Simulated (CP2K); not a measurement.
**C4H8Br2 (SMILES BrCCCCBr): a chain of runs**

Aim: a structure relaxation (GFN1-xTB), then molecular dynamics (GFN1-xTB) of C4H8Br2. 

Program for the calculation: CP2K 2026.2.

1 further run of the same task is left out (set aside as unsound or not needed).

### 1 Starting point

C4H8Br2 has 14 atoms, charge 0, and is taken as a singlet. SMILES: `BrCCCCBr`. The coordinates come from a GFN2-xTB relaxation. This is one conformer, not always the lowest. The run starts from this shape.

Bond lengths: Br1–C2 1.960 Å, C2–C3 1.516 Å, C3–C4 1.527 Å, C4–C5 1.516 Å, C5–Br6 1.960 Å, C2–H7 1.089 Å, C2–H8 1.089 Å, C3–H9 1.094 Å, C3–H10 1.093 Å, C4–H11 1.093 Å, C4–H12 1.094 Å, C5–H13 1.089 Å, C5–H14 1.089 Å. Some angles: Br1–C2–C3 111.6°, C2–C3–C4 112.4°, C3–C4–C5 112.4°, C4–C5–Br6 111.7°, Br1–C2–H7 106.1°, Br1–C2–H8 105.8°, C3–C2–H7 111.8°, C3–C2–H8 111.5°, C2–C3–H9 107.5°, C2–C3–H10 109.6°.

### 2 A structure relaxation at GFN1-xTB (run 1)

File calc.inp:

```
&GLOBAL
    PROJECT_NAME calc
    RUN_TYPE GEO_OPT
    PRINT_LEVEL LOW
&END GLOBAL

&FORCE_EVAL
    METHOD QUICKSTEP
    &DFT
        CHARGE 0
        MULTIPLICITY 1
        &QS
            METHOD XTB
            EPS_DEFAULT 1.0E-10
            &XTB
                GFN_TYPE 1
                CHECK_ATOMIC_CHARGES F
            &END XTB
        &END QS
        &POISSON
            PERIODIC NONE
            POISSON_SOLVER ANALYTIC
        &END POISSON
        # self-consistent field
        &SCF
            SCF_GUESS ATOMIC
            EPS_SCF 1.0E-06
            MAX_SCF 100
            &DIAGONALIZATION
                ALGORITHM STANDARD
            &END DIAGONALIZATION
            &MIXING
                METHOD BROYDEN_MIXING
                ALPHA 0.3
                NBUFFER 8
            &END MIXING
        &END SCF
        &PRINT
            &MOMENTS
                PERIODIC F
                REFERENCE COM
                MAX_MOMENT 1
            &END MOMENTS
            &MULLIKEN OFF
            &END MULLIKEN
            &HIRSHFELD OFF
            &END HIRSHFELD
        &END PRINT
    &END DFT
    # structure
    &SUBSYS
        # box in angstrom
        &CELL
            ABC [angstrom] 14.7 13.2 14.7
            PERIODIC NONE
        &END CELL
        &COORD
            Br    -2.340670     0.253770     1.894540
            C     -0.424250     0.646300     1.779970
            C      0.052250     0.680840     0.341010
            C     -0.050410    -0.681800    -0.339730
            C      0.423050    -0.646180    -1.779680
            Br     2.338080    -0.249190    -1.901600
            H      0.078110    -0.131850     2.353260
            H     -0.288500     1.610200     2.267800
            H      1.095870     1.009070     0.347300
            H     -0.529100     1.416910    -0.220640
            H      0.533450    -1.417180     0.220160
            H     -1.093640    -1.011100    -0.343150
            H     -0.082660     0.130540    -2.351840
            H      0.288430    -1.610350    -2.267400
        &END COORD
        &TOPOLOGY
            &CENTER_COORDINATES
            &END CENTER_COORDINATES
        &END TOPOLOGY
    &END SUBSYS
&END FORCE_EVAL

&MOTION
    &GEO_OPT
        OPTIMIZER BFGS
        MAX_ITER 100
        MAX_FORCE 4.5E-04
        RMS_FORCE 3.0E-04
    &END GEO_OPT
    # extra output
    &PRINT
        &TRAJECTORY
            &EACH
                GEO_OPT 1
            &END EACH
        &END TRAJECTORY
        &FORCES ON
            &EACH
                GEO_OPT 1
            &END EACH
        &END FORCES
        &RESTART OFF
        &END RESTART
        &RESTART_HISTORY OFF
        &END RESTART_HISTORY
    &END PRINT
&END MOTION
```

Started as:

```
$ OMP_NUM_THREADS=1 cp2k.psmp -i calc.inp > calc.out 2>&1
```

The log of the run:

```text
CP2K| version string:                                       CP2K version 2026.2
[...]
 GLOBAL| Method name                                                        CP2K
[...]
 GLOBAL| Run type                                                        GEO_OPT
[...]
                             - Atoms:                                         14
[...]
                             - Spherical basis functions:                     50
[...]
 Number of electrons:                                                         38
[...]
     1 NoMix/Diag. 0.30E+00    0.0     0.61634170       -20.4926468890 -2.05E+01
[...]
  *** SCF run converged in    44 steps ***
[...]
 ENERGY| Total FORCE_EVAL ( QS ) energy [hartree]            -20.534636836527273
[...]
 OPT| Step number                                                              0
[...]
 OPT| Total energy [hartree]                                      -20.5346368365
[...]
 OPT| Step number                                                              2
[...]
 OPT| Total energy [hartree]                                      -20.5349199132
[...]
 OPT| Step number                                                              3
[...]
 OPT| Total energy [hartree]                                      -20.5349256596
[...]
 ***                    GEOMETRY OPTIMIZATION COMPLETED                      ***
[...]
    20 Broy./Diag. 0.30E+00    0.0     0.00000067       -20.5349256018 -1.08E-06
  *** SCF run converged in    20 steps ***
[...]
 TB_DIPOLE| Moment [Debye]          0.00034206      -0.00211770       0.00369666
 TB_DIPOLE| Derivative [a.u.]       0.00000000       0.00000000       0.00000000
 ENERGY| Total FORCE_EVAL ( QS ) energy [hartree]            -20.534925601821396
[...]
```

Run time: 0.8 s. Hardware: 1 thread of Arm Neoverse N1, shared host; peak memory 0.15 GiB.

Step by step:

| step | energy from the first frame kept (eV) | largest force (eV/Å) |
| --- | --- | --- |
| 1 | 0.0000 | 0.1158 |
| 2 | -0.0010 | 0.0604 |
| 3 | -0.0012 | 0.0076 |
| 4 | -0.0012 | 0.0076 |

After the run. Bond lengths: Br1–C2 1.963 Å, C2–C3 1.518 Å, C3–C4 1.530 Å, C4–C5 1.518 Å, C5–Br6 1.963 Å, C2–H7 1.089 Å, C2–H8 1.089 Å, C3–H9 1.096 Å, C3–H10 1.094 Å, C4–H11 1.094 Å, C4–H12 1.096 Å, C5–H13 1.089 Å, C5–H14 1.089 Å. Some angles: Br1–C2–C3 111.8°, C2–C3–C4 112.3°, C3–C4–C5 112.3°, C4–C5–Br6 111.8°, Br1–C2–H7 107.3°, Br1–C2–H8 106.9°, C3–C2–H7 111.1°, C3–C2–H8 110.5°, C2–C3–H9 108.2°, C2–C3–H10 109.6°.

### 3 A short trajectory at GFN1-xTB (NVE dynamics) (run 2)

File calc.inp:

```
&GLOBAL
   PROJECT calc
   RUN_TYPE MD
   PRINT_LEVEL LOW
   SEED 3902
&END GLOBAL

&FORCE_EVAL
   METHOD QUICKSTEP
   &DFT
      &QS
         METHOD XTB
         EPS_DEFAULT 1.0E-10
         &XTB
            GFN_TYPE 1
            CHECK_ATOMIC_CHARGES F
         &END XTB
      &END QS
      &POISSON
         PERIODIC NONE
         POISSON_SOLVER ANALYTIC
      &END POISSON
      &SCF
         SCF_GUESS ATOMIC
         EPS_SCF 1.0E-06
         MAX_SCF 100
         &DIAGONALIZATION
            ALGORITHM STANDARD
         &END DIAGONALIZATION
         &MIXING
            METHOD BROYDEN_MIXING
            ALPHA 0.3
            NBUFFER 8
         &END MIXING
      &END SCF
      &PRINT
         &MOMENTS
            PERIODIC F
            REFERENCE COM
            MAX_MOMENT 1
         &END MOMENTS
         &MULLIKEN OFF
         &END MULLIKEN
         &HIRSHFELD OFF
         &END HIRSHFELD
      &END PRINT
   &END DFT
   &SUBSYS
      &CELL
         ABC 14.7 13.2 14.7
         PERIODIC NONE
      &END CELL
      &COORD
         Br     4.997892     6.850843     9.240792
         C      6.917815     7.242456     9.130426
         C      7.402426     7.281960     7.692263
         C      7.302570     5.917383     7.007486
         C      7.783350     5.957725     5.568046
         Br     9.701967     6.353960     5.451736
         H      7.438071     6.473261     9.699374
         H      7.073158     8.206809     9.611016
         H      8.448510     7.607660     7.692763
         H      6.822121     8.020159     7.130374
         H      7.884970     5.179700     7.567877
         H      6.256810     5.590579     7.009387
         H      7.259606     6.725580     5.000499
         H      7.628874     4.992955     5.088021
      &END COORD
      &TOPOLOGY
         &CENTER_COORDINATES
         &END CENTER_COORDINATES
      &END TOPOLOGY
   &END SUBSYS
&END FORCE_EVAL

&MOTION
   &MD
      ENSEMBLE NVE
      STEPS 30
      TIMESTEP 0.5
      TEMPERATURE 800
   &END MD
   &PRINT
      &TRAJECTORY
         &EACH
            MD 1
         &END EACH
      &END TRAJECTORY
      &FORCES ON
         &EACH
            MD 1
         &END EACH
      &END FORCES
      &RESTART OFF
      &END RESTART
      &RESTART_HISTORY OFF
      &END RESTART_HISTORY
   &END PRINT
&END MOTION
```

Started as:

```
$ OMP_NUM_THREADS=1 cp2k.psmp calc.inp > calc.out
```

The log of the run:

```text
CP2K| version string:                                       CP2K version 2026.2
[...]
 GLOBAL| Method name                                                        CP2K
[...]
 GLOBAL| Run type                                                             MD
[...]
                             - Atoms:                                         14
[...]
                             - Spherical basis functions:                     50
[...]
 Number of electrons:                                                         38
[...]
     1 NoMix/Diag. 0.30E+00    0.0     0.61392512       -20.4934739417 -2.05E+01
[...]
  *** SCF run converged in    38 steps ***
[...]
 ENERGY| Total FORCE_EVAL ( QS ) energy [hartree]            -20.534925411649883
[...]
 MD| Step number                                                               1
[...]
    13 Broy./Diag. 0.30E+00    0.0     0.00000075       -20.5200367908 -7.09E-07
  *** SCF run converged in    13 steps ***
[...]
 TB_DIPOLE| Moment [Debye]         -0.10516078       0.08780152      -0.14037444
 TB_DIPOLE| Derivative [a.u.]      -0.00001794       0.00005456       0.00012030
 ENERGY| Total FORCE_EVAL ( QS ) energy [hartree]            -20.520036839396170
[...]
 MD| Temperature [K]                             540.419156           515.698393
[...]
```

It took 2.1 s on 1 thread of Arm Neoverse N1, shared host; peak memory 0.15 GiB.

Step by step:

| step | potential energy change (eV) | largest force (eV/Å) | temperature (K) |
| --- | --- | --- | --- |
| 0 | 0.0000 | 0.0077 | 800 |
| 2 | 0.0993 | 2.0266 | 737 |
| 4 | 0.3063 | 3.6352 | 606 |
| 6 | 0.4249 | 3.6814 | 529 |
| 8 | 0.4322 | 2.3882 | 523 |
| 10 | 0.4623 | 2.4535 | 503 |
| 12 | 0.5643 | 2.7205 | 438 |
| 14 | 0.6816 | 3.1499 | 364 |
| 16 | 0.7259 | 3.8848 | 336 |
| 18 | 0.6395 | 4.1759 | 391 |
| 20 | 0.4579 | 3.7388 | 507 |
| 22 | 0.3165 | 2.6647 | 596 |
| 24 | 0.3312 | 2.2411 | 587 |
| 26 | 0.4418 | 3.2534 | 518 |
| 28 | 0.4723 | 2.9210 | 499 |
| 30 | 0.4051 | 1.8409 | 540 |

### 4 Outcome

| quantity | value |
| --- | --- |
| run 1, GFN1-xTB: total energy at the end | -20.53493 Eh |
| run 1, GFN1-xTB: dipole moment (from atomic charges alone) | 0.00 D |
| run 1, GFN1-xTB: dispersion energy | -16.42 kJ/mol |
| run 2, GFN1-xTB: potential energy of the last frame | -20.52004 Eh |

The optimisation (run 1, GFN1-xTB) took 3 steps and changed the energy by -0.008 eV. 
